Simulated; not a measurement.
# C₇H₁₂: energies up the ladder

One table from this session's results is given with a row withheld; the runs are named, their logs left out.

Computed with an electronic-structure code (the levels named in each step, unless a step's input says otherwise).

## The structure to begin with

Bond lengths (14 of 20 bonds, heavy atoms first): C1–C2 1.542 Å, C2–C3 1.531 Å, C3–C4 1.534 Å, C4–C5 1.542 Å, C1–C6 1.534 Å, C5–C6 1.532 Å, C3–C7 1.530 Å, C6–C7 1.526 Å, C1–H8 1.090 Å, C1–H9 1.091 Å, C2–H10 1.090 Å, C2–H11 1.091 Å, C3–H12 1.089 Å, C4–H13 1.091 Å. Angles (14 of 42 angles, heavy atoms first): C1–C2–C3 103.1°, C2–C1–C6 103.1°, C2–C3–C4 108.3°, C2–C3–C7 101.7°, C4–C3–C7 101.6°, C3–C4–C5 103.1°, C4–C5–C6 103.1°, C1–C6–C5 108.3°, C1–C6–C7 101.7°, C5–C6–C7 101.8°, C3–C7–C6 94.0°, C1–C2–H10 112.4°, C1–C2–H11 111.2°, C3–C2–H10 111.7°.

As a file:

```xyz
19

C     1.4197    0.1446    0.5891
C     1.2233    0.0717   -0.9391
C    -0.2361   -0.3703   -1.0804
C    -1.1359    0.8023   -0.6704
C    -0.9395    0.8751    0.8572
C     0.0459   -0.2645    1.1349
C    -0.3935   -1.3118    0.1157
H     1.7053    1.1416    0.9231
H     2.1892   -0.5533    0.9211
H     1.4034    1.0295   -1.4262
H     1.8925   -0.6634   -1.3876
H    -0.4739   -0.7844   -2.0595
H    -2.1763    0.5965   -0.9248
H    -0.8458    1.7264   -1.1695
H    -1.8795    0.7065    1.3839
H    -0.5440    1.8383    1.1782
H     0.0644   -0.5818    2.1769
H     0.2719   -2.1728    0.0690
H    -1.4177   -1.6501    0.2594
```

Set-up of the first run:

Contents of input.yaml:

```yaml
crystal:
  periodic: [false, false, false]
  atoms:
    - { symbol: C, position_ang: [1.42104475, 0.14527383, 0.59358824] }
    - { symbol: C, position_ang: [1.22405837, 0.07187678, -0.94300185] }
    - { symbol: C, position_ang: [-0.23742916, -0.36877851, -1.08623666] }
    - { symbol: C, position_ang: [-1.13685505, 0.80285331, -0.67517641] }
    - { symbol: C, position_ang: [-0.93990594, 0.87612824, 0.86142431] }
    - { symbol: C, position_ang: [0.04808846, -0.26250891, 1.14072846] }
    - { symbol: C, position_ang: [-0.39248248, -1.30896807, 0.11282933] }
    - { symbol: H, position_ang: [1.71590515, 1.14025225, 0.93537688] }
    - { symbol: H, position_ang: [2.19392627, -0.55301014, 0.9242455] }
    - { symbol: H, position_ang: [1.41150402, 1.02677393, -1.43976994] }
    - { symbol: H, position_ang: [1.89711072, -0.66365277, -1.3905292] }
    - { symbol: H, position_ang: [-0.47851638, -0.78930273, -2.06370926] }
    - { symbol: H, position_ang: [-2.18025888, 0.59883912, -0.92809415] }
    - { symbol: H, position_ang: [-0.85579092, 1.72881331, -1.18246821] }
    - { symbol: H, position_ang: [-1.88355078, 0.7091206, 1.38671153] }
    - { symbol: H, position_ang: [-0.55144863, 1.84210116, 1.19269527] }
    - { symbol: H, position_ang: [0.06590255, -0.58669084, 2.18236424] }
    - { symbol: H, position_ang: [0.27182059, -2.17629919, 0.06903964] }
    - { symbol: H, position_ang: [-1.41984267, -1.65258133, 0.26095226] }
basis:
  gaussian: { orbitals: def2-SVP }
hamiltonian:
  xc: pbe0
  dispersion: d4
relax:
  f_tol: 0.004
  max_steps: 80
```

Launch:

```sh
$ dft run input.yaml --threads 8 --pin off --max-ram 22528MiB --backend cpu --events-out ev --progress --plain --runs-dir out
```

Among the steps run: Relaxation, PBE0-D4/def2-SVP; Frequencies, PBE0-D4/def2-SVP; Single point, PBE-D4/def2-TZVPP; Single point, r2SCAN-D4/def2-TZVPP; Single point, B3LYP-D4/def2-TZVPP; Single point, wB97M-V/def2-TZVPP; Single point, B2PLYP/def2-TZVPP; Single point, PBE0-D4/def2-TZVPP; Single point, LDA/def2-TZVPP; Single point, PBE0-D4/def2-SVP; Single point, PBE-D4/def2-SVP; The cation of multiplicity 2 at the same geometry, PBE0-D4/def2-TZVPP; The cation of multiplicity 2 at the same geometry, PBE-D4/def2-TZVPP; The cation of multiplicity 2 at the same geometry, r2SCAN-D4/def2-TZVPP; The cation of multiplicity 2 at the same geometry, B3LYP-D4/def2-TZVPP; The cation of multiplicity 2 at the same geometry, wB97M-V/def2-TZVPP; The cation of multiplicity 2 at the same geometry, B2PLYP/def2-TZVPP.

One table of the session follows, with a row left open; its other results are not shown here.

It belongs to the step «Vertical ionisation energy». 

```
               level  vertical ionisation energy (eV)
  PBE0-D4/def2-TZVPP                           10.030
   PBE-D4/def2-TZVPP                            9.617
r2SCAN-D4/def2-TZVPP                            9.726
 B3LYP-D4/def2-TZVPP                           10.074
  wB97M-V/def2-TZVPP                                ?
   B2PLYP/def2-TZVPP                           10.092
```

**Question.** Estimate the row for wB97M-V/def2-TZVPP.

**Answer.** vertical ionisation energy (eV): 10.273. In the column «vertical ionisation energy (eV)» it is the highest.

Time and hardware: 17 of the runs behind this (inputs of 19 atoms) took 2.1 s to 7.9 min of wall time each (median 19 s), on 8 threads of Intel Xeon at 2.5 GHz (Skylake/Cascade Lake). For example: PBE-D4/def2-SVP single point, 2.1 s; LDA/def2-TZVPP single point, 3.9 s; PBE0-D4/def2-TZVPP single point, 7.3 s; B3LYP-D4/def2-TZVPP single point, 10 s; wB97M-V/def2-TZVPP single point, 19 s; PBE0-D4/def2-SVP vibrational analysis, 3.3 min. This isn't a like-for-like benchmark. The hosts were shared, and the program was a development build.
